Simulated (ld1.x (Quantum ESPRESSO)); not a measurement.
# A PAW potential for tin, from input to tests, part 2 of 2

Task: generate the file, and judge it by its errors in other configurations, its logarithmic derivatives, its ghosts and its cutoff.

ld1.x (Quantum ESPRESSO) 7.5; PBE, scalar-relativistic. Earlier steps stand in the parts before.

## (3) Transferability test

Sn.test.in

```
 &input
   title='Sn', zed=50., rel=1, dft='PBE', iswitch=2,
   config='[Kr] 4d10 5s2 5p2'
 /
 &test
   file_pseudo='Sn.UPF', nconf=8,
   configts(1)='4s2 4p6 4d10 5s2 5p2',
   configts(2)='4s2 4p6 4d10 5s2 5p1',
   configts(3)='4s2 4p6 4d10 5s2 5p0',
   configts(4)='4s2 4p6 4d10 5s1 5p0',
   configts(5)='4s2 4p6 4d10 5s1 5p3',
   configts(6)='4s2 4p6 4d9 5s2 5p2',
   configts(7)='4s2 4p5 4d10 5s2 5p2',
   configts(8)='4s2 4p6 4d9 5s2 5p3'
 /
```

On the command line:

```sh
$ ld1.x < Sn.test.in > Sn.test.out
```

Sn.test.out, the pseudopotential blocks:

```text
     ---------------------- Testing the pseudopotential ----------------------

     Sn
     scalar relativistic calculation

     atomic number is 50.00   valence charge is 22.00
     dft =SLA  PW   PBX  PBC   lsd =0 sic =0 latt =0  beta=0.20 tr2=1.0E-14
     mesh =1243 r(mesh) = 100.78374 xmin = -7.00 dx = 0.01250

     n l     nl             e AE (Ry)        e PS (Ry)    De AE-PS (Ry)
     1 0     4S   1( 2.00)       -9.84368       -9.84350       -0.00018
     2 1     4P   1( 6.00)       -6.59284       -6.59269       -0.00015
     3 2     4D   1(10.00)       -1.89914       -1.89904       -0.00010
     2 0     5S   1( 2.00)       -0.77532       -0.77528       -0.00004
     3 1     5P   1( 2.00)       -0.27151       -0.27149       -0.00002

     eps = 7.8E-15  iter =  9

     Etot =  -12354.410875 Ry,   -6177.205437 Ha, -168090.323077 eV
     Etotps =  -713.792908 Ry,    -356.896454 Ha,   -9711.647263 eV

     Ekin =     559.428941 Ry,     279.714470 Ha,    7611.418491 eV
     Encl =   -1303.948376 Ry,    -651.974188 Ha,  -17741.121454 eV
     Ehrt =     360.259484 Ry,     180.129742 Ha,    4901.579983 eV
     Ecxc =    -329.532957 Ry,    -164.766478 Ha,   -4483.524283 eV
     (Ecc =     -98.307451 Ry,     -49.153726 Ha,   -1337.541017 eV)

     ---------------------- End of pseudopotential test ----------------------

     ---------------------- Testing the pseudopotential ----------------------

     Sn
     [...]
     n l     nl             e AE (Ry)        e PS (Ry)    De AE-PS (Ry)
     1 0     4S   1( 2.00)      -10.43088      -10.43055       -0.00034
     2 1     4P   1( 6.00)       -7.18006       -7.17983       -0.00023
     3 2     4D   1(10.00)       -2.48469       -2.48443       -0.00025
     2 0     5S   1( 2.00)       -1.30909       -1.30900       -0.00009
     3 1     5P   1( 1.00)       -0.75374       -0.75366       -0.00008

     eps = 3.8E-15  iter = 11

     Etot =  -12353.905608 Ry,   -6176.952804 Ha, -168083.448573 eV
     Etotps =  -713.287575 Ry,    -356.643787 Ha,   -9704.771849 eV
     dEtot_ae =       0.505267 Ry
     dEtot_ps =       0.505334 Ry,   Delta E=      -0.000067 Ry

     [...]
     ---------------------- End of pseudopotential test ----------------------

     ---------------------- Testing the pseudopotential ----------------------

     Sn
     [...]
     n l     nl             e AE (Ry)        e PS (Ry)    De AE-PS (Ry)
     1 0     4S   1( 2.00)      -11.12662      -11.12625       -0.00037
     2 1     4P   1( 6.00)       -7.87557       -7.87542       -0.00015
     3 2     4D   1(10.00)       -3.17575       -3.17541       -0.00034
     2 0     5S   1( 2.00)       -1.91763       -1.91753       -0.00010
     3 1     5P   1( 0.00)       -1.30765       -1.30746       -0.00019

     eps = 6.5E-16  iter = 12

     Etot =  -12352.880119 Ry,   -6176.440059 Ha, -168069.496083 eV
     Etotps =  -712.261974 Ry,    -356.130987 Ha,   -9690.817841 eV
     dEtot_ae =       1.530756 Ry
     dEtot_ps =       1.530934 Ry,   Delta E=      -0.000178 Ry

     [...]
     ---------------------- End of pseudopotential test ----------------------

     ---------------------- Testing the pseudopotential ----------------------

     Sn
     [...]
     n l     nl             e AE (Ry)        e PS (Ry)    De AE-PS (Ry)
     1 0     4S   1( 2.00)      -12.01256      -12.01224       -0.00032
     2 1     4P   1( 6.00)       -8.76001       -8.75991       -0.00010
     3 2     4D   1(10.00)       -4.04706       -4.04673       -0.00033
     2 0     5S   1( 1.00)       -2.64311       -2.64306       -0.00005
     3 1     5P   1( 0.00)       -1.96962       -1.96960       -0.00002

     eps = 7.8E-15  iter = 10

     Etot =  -12350.603760 Ry,   -6175.301880 Ha, -168038.524645 eV
     Etotps =  -709.985273 Ry,    -354.992636 Ha,   -9659.841744 eV
     dEtot_ae =       3.807115 Ry
     dEtot_ps =       3.807635 Ry,   Delta E=      -0.000521 Ry

     [...]
     ---------------------- End of pseudopotential test ----------------------

     ---------------------- Testing the pseudopotential ----------------------

     Sn
     [...]
     n l     nl             e AE (Ry)        e PS (Ry)    De AE-PS (Ry)
     1 0     4S   1( 2.00)       -9.95746       -9.95701       -0.00045
     2 1     4P   1( 6.00)       -6.70622       -6.70574       -0.00048
     3 2     4D   1(10.00)       -2.00782       -2.00752       -0.00030
     2 0     5S   1( 1.00)       -0.83895       -0.83883       -0.00012
     3 1     5P   1( 3.00)       -0.31727       -0.31724       -0.00003

     eps = 9.0E-15  iter = 13

     Etot =  -12353.897991 Ry,   -6176.948995 Ha, -168083.344936 eV
     Etotps =  -713.280023 Ry,    -356.640011 Ha,   -9704.669097 eV
     dEtot_ae =       0.512884 Ry
     dEtot_ps =       0.512886 Ry,   Delta E=      -0.000002 Ry

     [...]
     ---------------------- End of pseudopotential test ----------------------

     ---------------------- Testing the pseudopotential ----------------------

     Sn
     [...]
     n l     nl             e AE (Ry)        e PS (Ry)    De AE-PS (Ry)
     1 0     4S   1( 2.00)      -10.96610      -10.96435       -0.00174
     2 1     4P   1( 6.00)       -7.69433       -7.69258       -0.00174
     3 2     4D   1( 9.00)       -2.93573       -2.93411       -0.00162
     2 0     5S   1( 2.00)       -1.48133       -1.48067       -0.00066
     3 1     5P   1( 2.00)       -0.87023       -0.87009       -0.00015

     eps = 7.0E-15  iter = 16

     Etot =  -12352.008099 Ry,   -6176.004049 Ha, -168057.631642 eV
     Etotps =  -711.390325 Ry,    -355.695163 Ha,   -9678.958456 eV
     dEtot_ae =       2.402776 Ry
     dEtot_ps =       2.402583 Ry,   Delta E=       0.000193 Ry

     [...]
     ---------------------- End of pseudopotential test ----------------------

     ---------------------- Testing the pseudopotential ----------------------

     Sn
     [...]
     n l     nl             e AE (Ry)        e PS (Ry)    De AE-PS (Ry)
     1 0     4S   1( 2.00)      -11.06031      -11.05831       -0.00200
     2 1     4P   1( 5.00)       -7.77986       -7.77749       -0.00236
     3 2     4D   1(10.00)       -3.00090       -2.99897       -0.00194
     2 0     5S   1( 2.00)       -1.48914       -1.48825       -0.00089
     3 1     5P   1( 2.00)       -0.87330       -0.87331        0.00001

     eps = 9.9E-15  iter = 12

     Etot =  -12347.243128 Ry,   -6173.621564 Ha, -167992.800913 eV
     Etotps =  -706.621692 Ry,    -353.310846 Ha,   -9614.077898 eV
     dEtot_ae =       7.167747 Ry
     dEtot_ps =       7.171216 Ry,   Delta E=      -0.003469 Ry

     [...]
     ---------------------- End of pseudopotential test ----------------------

     ---------------------- Testing the pseudopotential ----------------------

     Sn
     [...]
     n l     nl             e AE (Ry)        e PS (Ry)    De AE-PS (Ry)
     1 0     4S   1( 2.00)      -10.34993      -10.34833       -0.00160
     2 1     4P   1( 6.00)       -7.07836       -7.07666       -0.00170
     3 2     4D   1( 9.00)       -2.32176       -2.32027       -0.00149
     2 0     5S   1( 2.00)       -0.91758       -0.91698       -0.00060
     3 1     5P   1( 3.00)       -0.35217       -0.35202       -0.00014

     eps = 1.3E-16  iter = 14

     Etot =  -12352.612679 Ry,   -6176.306339 Ha, -168065.857372 eV
     Etotps =  -711.994883 Ry,    -355.997441 Ha,   -9687.183882 eV
     dEtot_ae =       1.798196 Ry
     dEtot_ps =       1.798025 Ry,   Delta E=       0.000171 Ry

     [...]
     ---------------------- End of pseudopotential test ----------------------
```

Excitation and ionisation energies from 4s2 4p6 4d10 5s2 5p2, with the error of the potential.

| valence configuration | charge | ΔE all-electron (eV) | error AE − PS (meV) |
| --- | --- | --- | --- |
| 4s2 4p6 4d10 5s2 5p1 | +1 | 6.875 | -0.9 |
| 4s2 4p6 4d10 5s2 5p0 | +2 | 20.827 | -2.4 |
| 4s2 4p6 4d10 5s1 5p0 | +3 | 51.798 | -7.1 |
| 4s2 4p6 4d10 5s1 5p3 | 0 | 6.978 | 0.0 |
| 4s2 4p6 4d9 5s2 5p2 | +1 | 32.691 | +2.6 |
| 4s2 4p5 4d10 5s2 5p2 | +1 | 97.522 | -47 |
| 4s2 4p6 4d9 5s2 5p3 | 0 | 24.466 | +2.3 |

## (4) Scattering by logarithmic derivatives

Taken from the files of the generation run. The phase is arctan(r·u′/u) with u = r·R, unwrapped, with energies in Ry. A pole is an energy at which the radial function vanishes at the test radius. The pseudo phase is shifted by a multiple of π to meet the all-electron one at the reference energy. Levels narrower than the energy grid can be missing from the poles. The last column is the largest difference on the grid between −1 and +1 Ry.

| channel | radius (bohr) | reference (Ry) | poles AE | poles PS | window around the reference with phases within 0.05 rad (Ry) | largest difference near zero (rad) |
| --- | --- | --- | --- | --- | --- | --- |
| s | 1.86 | -0.78 | -9.75 | -9.75 | the whole range | 0.001 |
| p | 1.86 | -0.27 | -6.40 | -6.40 | the whole range | 0.011 |
| d | 1.86 | -1.90 | -1.27 | -1.27 | the whole range | 0.000 |

Phases (rad) along the scan:

| E (Ry) | p AE | p PS | s AE | s PS |
| --- | --- | --- | --- | --- |
| -12.00 | 1.398 | 1.397 | 1.386 | 1.386 |
| -11.52 | 1.393 | 1.392 | 1.377 | 1.377 |
| -11.04 | 1.388 | 1.387 | 1.363 | 1.363 |
| -10.56 | 1.381 | 1.381 | 1.335 | 1.335 |
| -10.08 | 1.374 | 1.373 | 1.165 | 1.165 |
| -9.60 | 1.366 | 1.365 | -1.662 | -1.662 |
| -9.12 | 1.355 | 1.354 | -1.729 | -1.729 |
| -8.64 | 1.341 | 1.340 | -1.751 | -1.751 |
| -8.16 | 1.321 | 1.319 | -1.766 | -1.766 |
| -7.68 | 1.285 | 1.283 | -1.779 | -1.779 |
| -7.20 | 1.184 | 1.182 | -1.791 | -1.791 |
| -6.72 | -0.678 | -0.679 | -1.804 | -1.804 |
| -6.24 | -1.640 | -1.641 | -1.818 | -1.818 |
| -5.76 | -1.723 | -1.724 | -1.833 | -1.833 |
| -5.28 | -1.760 | -1.760 | -1.851 | -1.851 |
| -4.80 | -1.785 | -1.786 | -1.872 | -1.872 |
| -4.32 | -1.808 | -1.809 | -1.897 | -1.897 |
| -3.84 | -1.830 | -1.831 | -1.928 | -1.928 |
| -3.36 | -1.853 | -1.855 | -1.967 | -1.967 |
| -2.88 | -1.880 | -1.881 | -2.019 | -2.019 |
| -2.40 | -1.912 | -1.913 | -2.090 | -2.090 |
| -1.92 | -1.952 | -1.952 | -2.192 | -2.192 |
| -1.44 | -2.002 | -2.003 | -2.352 | -2.352 |
| -0.96 | -2.070 | -2.070 | -2.613 | -2.613 |
| -0.48 | -2.165 | -2.165 | -3.030 | -3.030 |
| 0.00 | -2.309 | -2.309 | -3.538 | -3.539 |
| 0.48 | -2.539 | -2.541 | -3.940 | -3.941 |
| 0.96 | -2.906 | -2.917 | -4.189 | -4.191 |
| 1.44 | -3.389 | -3.417 | -4.342 | -4.344 |
| 1.92 | -3.819 | -3.856 | -4.442 | -4.444 |
| 2.40 | -4.102 | -4.140 | -4.512 | -4.514 |
| 2.88 | -4.278 | -4.315 | -4.564 | -4.567 |
| 3.36 | -4.391 | -4.429 | -4.604 | -4.607 |
| 3.84 | -4.470 | -4.510 | -4.636 | -4.641 |
| 4.32 | -4.527 | -4.570 | -4.663 | -4.670 |
| 4.80 | -4.571 | -4.618 | -4.686 | -4.696 |

## (5) Plane-wave convergence, by spherical Bessel functions

A separate test, outside the generator: the pseudo-atom's Hamiltonian at the reference potential is diagonalised in spherical Bessel functions j_l(qr) that vanish at 20 bohr, with q² up to the cutoff.

All-electron valence levels (Ry): 4s -9.8437, 5s -0.7753, 4p -6.5928, 5p -0.2715, 4d -1.8991. The lowest levels of each channel (Ry) by cutoff; the last column sums, over occupied levels, occupation times the distance from the level at 400 Ry. A positive value at high cutoff is not a bound level.

| cutoff (Ry) | s #1 | s #2 | p #1 | p #2 | d #1 | f #1 | Σ f·Δε (mRy) |
| --- | --- | --- | --- | --- | --- | --- | --- |
| 8 | -8.0139 | -0.5187 | -2.1098 | -0.1017 | -0.0251 | 0.1045 | 50151.2 |
| 15 | -9.2987 | -0.6931 | -6.1341 | -0.2644 | -0.3372 | 0.1045 | 19641.3 |
| 30 | -9.8133 | -0.7713 | -6.5917 | -0.2713 | -1.2790 | 0.1045 | 6277.5 |
| 45 | -9.8425 | -0.7749 | -6.5926 | -0.2715 | -1.7733 | 0.1045 | 1263.8 |
| 70 | -9.8433 | -0.7752 | -6.5928 | -0.2715 | -1.8970 | 0.1045 | 23.1 |
| 100 | -9.8436 | -0.7753 | -6.5928 | -0.2715 | -1.8984 | 0.1045 | 7.9 |
| 160 | -9.8436 | -0.7753 | -6.5928 | -0.2715 | -1.8991 | 0.1045 | 1.0 |
| 180 | -9.8436 | -0.7753 | -6.5928 | -0.2715 | -1.8991 | 0.1045 | 0.5 |
| 230 | -9.8436 | -0.7753 | -6.5928 | -0.2715 | -1.8992 | 0.1045 | 0.2 |
| 400 | -9.8436 | -0.7753 | -6.5928 | -0.2715 | -1.8992 | 0.1045 | 0.0 |

The sum stays within 10 mRy from 100 Ry and within 1 mRy from 180 Ry. The sum leaves out empty levels, which can need more. Ghost test: no level below the all-electron spectrum of its channel (s, p, d, f tested).

## (6) Summary of results

What follows sums up all 2 parts.

| quantity | value |
| --- | --- |
| cutoffs for 10 and 1 mRy, occupied levels | 100 Ry and 180 Ry |
| bound ghosts | none found |
| largest test error (AE − PS) | -47 meV, for 4s2 4p5 4d10 5s2 5p2 |
| largest phase difference near zero energy, channels read | 0.011 rad |
| lowest eigenvalue of the overlap (Bessel basis) | 0.198 (s) |
| density cutoff estimated by the generator | 348 Ry |

What this shows: The worst unpolarised test, 4s2 4p5 4d10 5s2 5p2, is off by 47 meV on 97.5 eV; by total energies transferability rates as fair. That test lies far up in energy; among those under 40 eV, nearer to bonding, the largest error is 2.6 meV. It counts as hard, with 100 Ry needed at the looser tolerance. The slowest occupied level is 4d: taken alone it needs 90 Ry to come within 1 mRy, against 50 Ry for 4s. The Bessel-basis test finds no level below the valence levels. Near zero energy the phases of the channels with partial waves agree within 0.011 rad.

Run time: the calculation behind this took 2.2 s of wall time on one thread of Arm Neoverse V1. The machine was shared, so the time is rough.
